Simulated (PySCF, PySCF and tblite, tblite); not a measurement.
**C₈H₅NO: a path driven as rotation about a bond, and NMR exchange**

How fast is rotation about a bond in C₈H₅NO (`N#Cc1ccc(C=O)cc1`), and when do the exchanging lines merge?

Programs: PySCF 2.14.0 with density-fitted response routines of our own, and tblite 0.8.0. All values are computed, except where a source is named. Atoms count from 0 throughout.

## 1. The molecule as given

15 atoms, charge 0, multiplicity 1; geometry from: force field or distance geometry start.

Bonds of the start (Å): C1–C2 1.44, C2–C3 1.39, C2–C9 1.40, C3–C4 1.39, C3–H10 1.10, C4–C5 1.40, C4–H11 1.08, C5–C6 1.48, C5–C8 1.39, C6–H12 1.09, C6–O7 1.23, C8–C9 1.40, C8–H13 1.09, C9–H14 1.09, N0–C1 1.15.

## 2. GFN2-xTB relaxation, start minimum

The job: settings as JSON, then the geometry in Å.

```
{"job": {"xc": "GFN2-xTB", "basis": "xTB", "kind": "relax"}, "charge": 0, "multiplicity": 1}
N     -2.523000    -4.069000    -2.363400
C     -1.788500    -3.227300    -2.070900
C     -0.848700    -2.202900    -1.692000
C     -0.607100    -1.919500    -0.354000
C      0.294700    -0.922300     0.017300
C      0.941900    -0.186700    -0.988700
C      1.902400     0.882100    -0.621800
O      2.157600     1.155200     0.553700
C      0.706000    -0.455300    -2.334900
C     -0.206700    -1.460900    -2.684200
H     -1.111500    -2.495600     0.435400
H      0.485200    -0.714800     1.062700
H      2.376800     1.422800    -1.439600
H      1.206000     0.112300    -3.121300
H     -0.395200    -1.655800    -3.739500
```

Started as:

```console
> OMP_NUM_THREADS=1 python ens_run.py task.json out
```

One launch serves the whole session.

Output:

```text
step      E/eV     max force
  0    -723.42040    2.494
  1    -723.44008    2.698
  2    -723.49563    1.753
  3    -723.49194    1.865
  4    -723.51869    0.227
  5    -723.52345    0.208
  6    -723.52818    0.160
  7    -723.52901    0.092
  8    -723.52983    0.084
  9    -723.53080    0.124
 10    -723.53132    0.086
 11    -723.53153    0.029
 12    -723.53163    0.046
 13    -723.53170    0.042
 14    -723.53175    0.019
 15    -723.53178    0.013
 16    -723.53180    0.018
 17    -723.53182    0.018
 18    -723.53183    0.013
 19    -723.53184    0.015
 20    -723.53186    0.016
 21    -723.53188    0.019
 22    -723.53190    0.015
 23    -723.53191    0.008
 24    -723.53191    0.007
 25    -723.53192    0.007
 26    -723.53192    0.006
 27    -723.53192    0.003
```

The energy fell by 0.112 eV, and the atoms moved 0.03 Å (root mean square).

## 3. Relaxed scan, rotation

The job: settings as JSON, then the geometry in Å.

```
{"job": {"xc": "GFN2-xTB", "basis": "xTB", "coordinate": [["t", [4, 5, 6, 7], 0.25], ["t", [4, 5, 6, 12], 0.25], ["t", [8, 5, 6, 7], 0.25], ["t", [8, 5, 6, 12], 0.25]], "kind": "drive"}, "charge": 0, "multiplicity": 1}
N     -2.498187    -4.032134    -2.354051
C     -1.759923    -3.206878    -2.059265
C     -0.847853    -2.187759    -1.694893
C     -0.604841    -1.924304    -0.344470
C      0.285242    -0.931115     0.003058
C      0.939962    -0.192151    -0.984807
C      1.887566     0.864142    -0.595718
O      2.163180     1.162002     0.536627
C      0.691848    -0.460935    -2.331169
C     -0.196979    -1.453106    -2.689004
H     -1.115733    -2.500714     0.412284
H      0.493344    -0.705247     1.038170
H      2.348542     1.387911    -1.456453
H      1.199685     0.112060    -3.093375
H     -0.396072    -1.669660    -3.728097
```

Output:

```text
point  coordinate     E/eV
  0    -75.100     -723.51916
  1    -60.300     -723.48279
  2    -45.400     -723.42887
  3    -30.400     -723.37034
  4    -15.200     -723.32721
  5      0.100     -723.31022
  6     15.400     -723.32764
  7     30.600     -723.37133
  8     45.600     -723.42952
  9     60.500     -723.48219
 10     75.300     -723.51948
 11     90.100     -723.53175
```

The highest point is number 5, 4.8 kcal/mol above the first.

## 4. Nudged elastic band, leg 1

The job, as its differences from that of step 3:

```diff
@@ -1,2 +1,2 @@
-{"job": {"xc": "GFN2-xTB", "basis": "xTB", "coordinate": [["t", [4, 5, 6, 7], 0.25], ["t", [4, 5, 6, 12], 0.25], ["t", [8, 5, 6, 7], 0.25], ["t", [8, 5, 6, 12], 0.25]], "kind": "drive"}, "charge": 0, "multiplicity": 1}
+{"job": {"xc": "GFN2-xTB", "basis": "xTB", "kind": "neb"}, "charge": 0, "multiplicity": 1}
 N     -2.498187    -4.032134    -2.354051
```

Output:

```text
image   E - E0 / eV
  0       0.0000
  1       0.0488
  2       0.1613
  3       0.2224
  4       0.1624
  5       0.0505
  6       0.0000
```

The highest point is number 3, 5.1 kcal/mol above the first.

## 5. Saddle search, leg 1

The job: settings as JSON, then the geometry in Å.

```
{"job": {"xc": "GFN2-xTB", "basis": "xTB", "kind": "saddle"}, "charge": 0, "multiplicity": 1}
N     -2.665173    -2.994798    -1.071787
C     -1.938965    -2.158574    -0.777688
C     -1.028280    -1.137922    -0.412536
C     -0.877277    -0.788782     0.929555
C      0.008126     0.211450     1.280536
C      0.766223     0.853848     0.305737
C      1.723564     1.927558     0.695692
O      2.871335     1.760384     0.989379
C      0.628664     0.490254    -1.030333
C     -0.270602    -0.494196    -1.391162
H     -1.451743    -1.305166     1.684399
H      0.120948     0.493754     2.316407
H      1.271841     2.942987     0.693199
H      1.231332     0.973542    -1.784613
H     -0.389993    -0.774339    -2.426784
```

Output:

```text
step      E/eV     max force
  0    -723.30952   0.0476
  1    -723.31100   0.0294
  2    -723.31100   0.0010
lowest wavenumbers (cm-1): -130.3 72.6 126.8 177.8 224.4 316.4
```

Point group Cs; 1 imaginary mode, 130i cm⁻¹, carried by O7, H12, C6. Steps downhill from it reached both ends.

## 6. Shieldings, start: PBE0/pcSseg-1

The job: settings as JSON, then the geometry in Å.

```
{"job": {"kind": "nmr", "xc": "PBE0", "basis": "pcSseg-1", "pop": false}, "charge": 0, "multiplicity": 1}
N     -2.498187    -4.032134    -2.354051
C     -1.759923    -3.206878    -2.059265
C     -0.847853    -2.187759    -1.694893
C     -0.604841    -1.924304    -0.344470
C      0.285242    -0.931115     0.003058
C      0.939962    -0.192151    -0.984807
C      1.887566     0.864142    -0.595718
O      2.163180     1.162002     0.536627
C      0.691848    -0.460935    -2.331169
C     -0.196979    -1.453106    -2.689004
H     -1.115733    -2.500714     0.412284
H      0.493344    -0.705247     1.038170
H      2.348542     1.387911    -1.456453
H      1.199685     0.112060    -3.093375
H     -0.396072    -1.669660    -3.728097
```

Output:

```text
coarse grid: 13936 points
cycle   1  E = -437.0400790176  dE =  1.967e+00  |g| = 8.268e-01  |ddm| = 4.109e+00
cycle   2  E = -436.4894387547  dE =  5.506e-01  |g| = 1.837e+00  |ddm| = 3.518e+00
cycle   3  E = -437.1826537854  dE = -6.932e-01  |g| = 1.169e-01  |ddm| = 2.719e+00
cycle   4  E = -437.1848379032  dE = -2.184e-03  |g| = 7.745e-02  |ddm| = 2.033e-01
cycle   5  E = -437.1861340730  dE = -1.296e-03  |g| = 3.297e-02  |ddm| = 1.013e-01
cycle   6  E = -437.1863461762  dE = -2.121e-04  |g| = 8.874e-03  |ddm| = 3.308e-02
cycle   7  E = -437.1863610246  dE = -1.485e-05  |g| = 3.342e-03  |ddm| = 9.466e-03
cycle   8  E = -437.1863634429  dE = -2.418e-06  |g| = 1.177e-03  |ddm| = 4.589e-03
final grid: 138728 points
cycle   9  E = -437.2547730876  dE = -2.202e-05  |g| = 1.143e-02  |ddm| = 5.201e-02
cycle  10  E = -437.2547093891  dE =  6.370e-05  |g| = 2.152e-02  |ddm| = 3.434e-02
cycle  11  E = -437.2547995214  dE = -9.013e-05  |g| = 2.446e-03  |ddm| = 2.411e-02
cycle  12  E = -437.2548007454  dE = -1.224e-06  |g| = 5.091e-04  |ddm| = 2.785e-03
cycle  13  E = -437.2548008002  dE = -5.488e-08  |g| = 1.935e-04  |ddm| = 5.811e-04
cycle  14  E = -437.2548008077  dE = -7.485e-09  |g| = 8.558e-05  |ddm| = 2.460e-04
cycle  15  E = -437.2548008091  dE = -1.406e-09  |g| = 2.946e-05  |ddm| = 8.846e-05
cycle  16  E = -437.2548008093  dE = -2.061e-10  |g| = 8.337e-06  |ddm| = 3.369e-05
converged SCF energy = -437.2548008093

GIAO shielding tensors (ppm)
atom      isotropic    diamagn.    paramagn.     s11        s22        s33       span
  0 N      -56.485     339.192    -395.677   -203.415   -195.465    229.426    432.841
  1 C       63.087     255.720    -192.634    -59.798    -44.130    293.188    352.986
  2 C       63.802     257.509    -193.707    -44.166     65.427    170.144    214.310
  3 C       46.533     251.713    -205.180    -60.391     26.294    173.696    234.086
  4 C       52.495     251.620    -199.125    -53.132     21.291    189.325    242.457
  5 C       44.806     264.292    -219.486    -48.018     14.103    168.332    216.351
  6 C       -8.332     240.952    -249.284    -96.182    -12.507     83.694    179.876
  7 O     -349.053     402.742    -751.795  -1000.361   -427.688    380.889   1381.250
  8 C       47.537     250.024    -202.487    -53.339     17.674    178.275    231.614
  9 C       46.652     247.015    -200.364    -61.490     27.748    173.697    235.188
 10 H       23.557      31.656      -8.099     19.897     23.032     27.741      7.844
 11 H       23.089      32.954      -9.865     18.915     23.578     26.773      7.858
 12 H       21.469      27.680      -6.211     18.940     21.659     23.809      4.870
 13 H       23.726      30.860      -7.133     21.132     23.689     26.358      5.226
 14 H       23.545      28.104      -4.559     20.115     22.861     27.659      7.543
```

Run time: 54 s. Hardware: 1 thread of Arm Neoverse N1, shared host; peak memory 0.87 GiB.

In short: HOMO -8.09 eV, LUMO -2.83 eV; dipole 2.47 D.

## 7. Shieldings, saddle of leg 1: PBE0/pcSseg-1

The job: settings as JSON, then the geometry in Å.

```
{"job": {"kind": "nmr", "xc": "PBE0", "basis": "pcSseg-1", "pop": false}, "charge": 0, "multiplicity": 1}
N     -2.677388    -2.979653    -1.075719
C     -1.934939    -2.159128    -0.778134
C     -1.020298    -1.143588    -0.410936
C     -0.878139    -0.786959     0.930211
C      0.013491     0.206323     1.284277
C      0.768221     0.849098     0.307943
C      1.721485     1.926437     0.692962
O      2.872452     1.768460     0.978717
C      0.626808     0.490363    -1.028963
C     -0.262688    -0.501974    -1.390950
H     -1.464799    -1.291143     1.683524
H      0.131846     0.483406     2.321068
H      1.259250     2.937654     0.694576
H      1.219724     0.987254    -1.782134
H     -0.375027    -0.786551    -2.426443
```

Output:

```text
coarse grid: 13936 points
cycle   1  E = -437.0243919946  dE =  1.977e+00  |g| = 8.305e-01  |ddm| = 4.104e+00
cycle   2  E = -436.4966389173  dE =  5.278e-01  |g| = 1.827e+00  |ddm| = 2.525e+00
cycle   3  E = -437.1682237177  dE = -6.716e-01  |g| = 1.150e-01  |ddm| = 1.886e+00
cycle   4  E = -437.1704186176  dE = -2.195e-03  |g| = 7.355e-02  |ddm| = 1.990e-01
cycle   5  E = -437.1716122392  dE = -1.194e-03  |g| = 2.916e-02  |ddm| = 9.782e-02
cycle   6  E = -437.1717782263  dE = -1.660e-04  |g| = 8.537e-03  |ddm| = 2.697e-02
cycle   7  E = -437.1717905902  dE = -1.236e-05  |g| = 3.842e-03  |ddm| = 9.148e-03
cycle   8  E = -437.1717938630  dE = -3.273e-06  |g| = 1.136e-03  |ddm| = 4.184e-03
final grid: 138728 points
cycle   9  E = -437.2401245793  dE = -2.077e-05  |g| = 1.120e-02  |ddm| = 4.643e-02
cycle  10  E = -437.2400701446  dE =  5.443e-05  |g| = 2.043e-02  |ddm| = 2.688e-02
cycle  11  E = -437.2401493918  dE = -7.925e-05  |g| = 2.581e-03  |ddm| = 1.718e-02
cycle  12  E = -437.2401508024  dE = -1.411e-06  |g| = 4.642e-04  |ddm| = 2.519e-03
cycle  13  E = -437.2401508492  dE = -4.678e-08  |g| = 1.594e-04  |ddm| = 5.390e-04
cycle  14  E = -437.2401508547  dE = -5.487e-09  |g| = 6.504e-05  |ddm| = 2.109e-04
cycle  15  E = -437.2401508555  dE = -7.449e-10  |g| = 2.931e-05  |ddm| = 7.318e-05
converged SCF energy = -437.2401508555

GIAO shielding tensors (ppm)
atom      isotropic    diamagn.    paramagn.     s11        s22        s33       span
  0 N      -51.244     340.380    -391.624   -203.969   -186.097    236.335    440.305
  1 C       63.088     257.236    -194.148    -59.776    -44.130    293.169    352.946
  2 C       68.790     258.381    -189.590    -36.333     68.936    173.768    210.101
  3 C       46.731     249.094    -202.362    -60.908     24.877    176.224    237.132
  4 C       58.278     250.445    -192.167    -44.864     35.567    184.132    228.995
  5 C       33.711     265.263    -231.552    -57.040      3.153    155.020    212.060
  6 C      -17.963     244.378    -262.340   -111.586    -38.120     95.818    207.404
  7 O     -409.428     394.927    -804.354  -1117.811   -481.624    371.152   1488.964
  8 C       58.276     250.441    -192.165    -44.866     35.564    184.130    228.996
  9 C       46.734     249.098    -202.364    -60.905     24.880    176.227    237.132
 10 H       23.648      30.332      -6.684     20.335     23.148     27.461      7.126
 11 H       24.206      31.023      -6.816     21.197     24.195     27.227      6.030
 12 H       20.517      25.533      -5.017     17.327     20.337     23.886      6.559
 13 H       24.206      31.023      -6.817     21.197     24.195     27.227      6.030
 14 H       23.648      30.332      -6.684     20.335     23.148     27.461      7.126
```

Wall time 51 s (1 thread of Arm Neoverse N1, shared host); peak memory 1 GiB.

Key values: HOMO -8.11 eV, LUMO -1.96 eV; dipole 3.01 D.

## 8. Barriers, rates and exchange

The job: settings as JSON, then the geometry in Å.

```
{"job": {"smiles": "N#Cc1ccc(C=O)cc1", "charge": 0, "mult": 1, "motion": "rotation", "what": "aryl carbonyl or vinyl", "atoms": [5, 6], "drives": [{"terms": [["t", [4, 5, 6, 7], 0.25], ["t", [4, 5, 6, 12], 0.25], ["t", [8, 5, 6, 7], 0.25], ["t", [8, 5, 6, 12], 0.25]], "by": 180, "n": 12}], "study": "path", "level": {"kind": "nmr", "xc": "PBE0", "basis": "pcSseg-1"}, "fields": [200, 250, 400], "first": 5, "seed": 942, "kind": "path"}, "charge": 0, "multiplicity": 1}
N     -2.498187    -4.032134    -2.354051
C     -1.759923    -3.206878    -2.059265
C     -0.847853    -2.187759    -1.694893
C     -0.604841    -1.924304    -0.344470
C      0.285242    -0.931115     0.003058
C      0.939962    -0.192151    -0.984807
C      1.887566     0.864142    -0.595718
O      2.163180     1.162002     0.536627
C      0.691848    -0.460935    -2.331169
C     -0.196979    -1.453106    -2.689004
H     -1.115733    -2.500714     0.412284
H      0.493344    -0.705247     1.038170
H      2.348542     1.387911    -1.456453
H      1.199685     0.112060    -3.093375
H     -0.396072    -1.669660    -3.728097
```

Output:

```text
stationary points (kcal/mol above the start)
  n  kind          group   xTB      DFT    lowest mode
  0  minimum      Cs       0.00     0.00      68.1
  1  saddle       Cs       5.09     9.21    -130.3
  2  minimum      Cs       0.00     0.00      68.0

GFN2-xTB energies: T/K, barrier G, reaction G (kcal/mol), k forward, k back (1/s)
 150.00     4.79    -0.00   6.59e+05   6.58e+05
 200.00     4.86    -0.00   4.11e+07   4.11e+07
 250.00     4.94    -0.00   5.02e+08   5.01e+08
 298.15     5.03    -0.00   2.55e+09   2.55e+09
 350.00     5.14    -0.00   9.01e+09      9e+09
 400.00     5.26    -0.00   2.24e+10   2.24e+10
 500.00     5.52    -0.00   8.09e+10   8.09e+10

PBE0/pcSseg-1 + D3(BJ) energies: T/K, barrier G, reaction G (kcal/mol), k forward, k back (1/s)
 150.00     8.91    -0.00       0.66      0.658
 200.00     8.97    -0.00    1.3e+03    1.3e+03
 250.00     9.06    -0.00   1.26e+05   1.26e+05
 298.15     9.15    -0.00   2.45e+06   2.44e+06
 350.00     9.26    -0.00   2.42e+07   2.41e+07
 400.00     9.37    -0.00   1.26e+08   1.26e+08
 500.00     9.63    -0.00   1.28e+09   1.28e+09
```

Barriers by level (kcal/mol; entropies in cal/(mol K)). Zero-point and thermal terms come from xTB in every row. ΔG‡ leaves symmetry out; the rate counts equivalent paths (a factor of 2); effective ΔG‡, where given, is the barrier that would give that rate by Eyring's equation alone:

```tsv
level	ΔE‡	with zero-point	ΔH‡	ΔS‡	ΔG‡ (298 K)	ΔE of reaction	k at 298 K (1/s)	effective ΔG‡
GFN2-xTB	5.09	4.69	4.34	-2.3	5.03	0.00	2.6e+09	4.62
PBE0/pcSseg-1 + D3(BJ)	9.21	8.81	8.46	-2.3	9.15	0.00	2.4e+06	8.74
```

Sites that the driver pairs across this motion, and where their lines would merge (no couplings; faster rotations or exchange between molecules can average them sooner):

```tsv
nucleus	sites: shielding (ppm)	proton frequency (MHz)	spread (Hz)	coalescence (K)	lines at 298 K
13C	C4: 52.5; C8: 47.5	200	249	193	1
13C	C4: 52.5; C8: 47.5	250	312	195	1
13C	C4: 52.5; C8: 47.5	400	499	199	1
1H	H11: 23.09; H13: 23.73	200	128	188	1
1H	H11: 23.09; H13: 23.73	250	159	189	1
1H	H11: 23.09; H13: 23.73	400	255	193	1
```

## 9. Results

| quantity | value |
| --- | --- |
| barrier (PBE0/pcSseg-1 + D3(BJ)) | ΔE‡ 9.2, ΔG‡(298 K) 9.2 kcal/mol |
| barrier (GFN2-xTB) | ΔE‡ 5.1 kcal/mol |
| rate at 298 K | 2.4e+06 s⁻¹ |
| end of the path | the start, renumbered or mirrored |
| coalescence of 13C C4 | 199 K at 400 MHz |

In words: DFT puts the top 9.2 kcal/mol above the start (xTB: 5.1); the rate from the DFT barrier is 2.4e+06 s⁻¹ at 298 K. An error of 1.4 kcal/mol changes that rate tenfold. The 13C lines of C4 and its partners, 499 Hz apart at 400 MHz, merge at 199 K, so by this path alone the exchange at 298 K is fast for them; other paths were not followed.
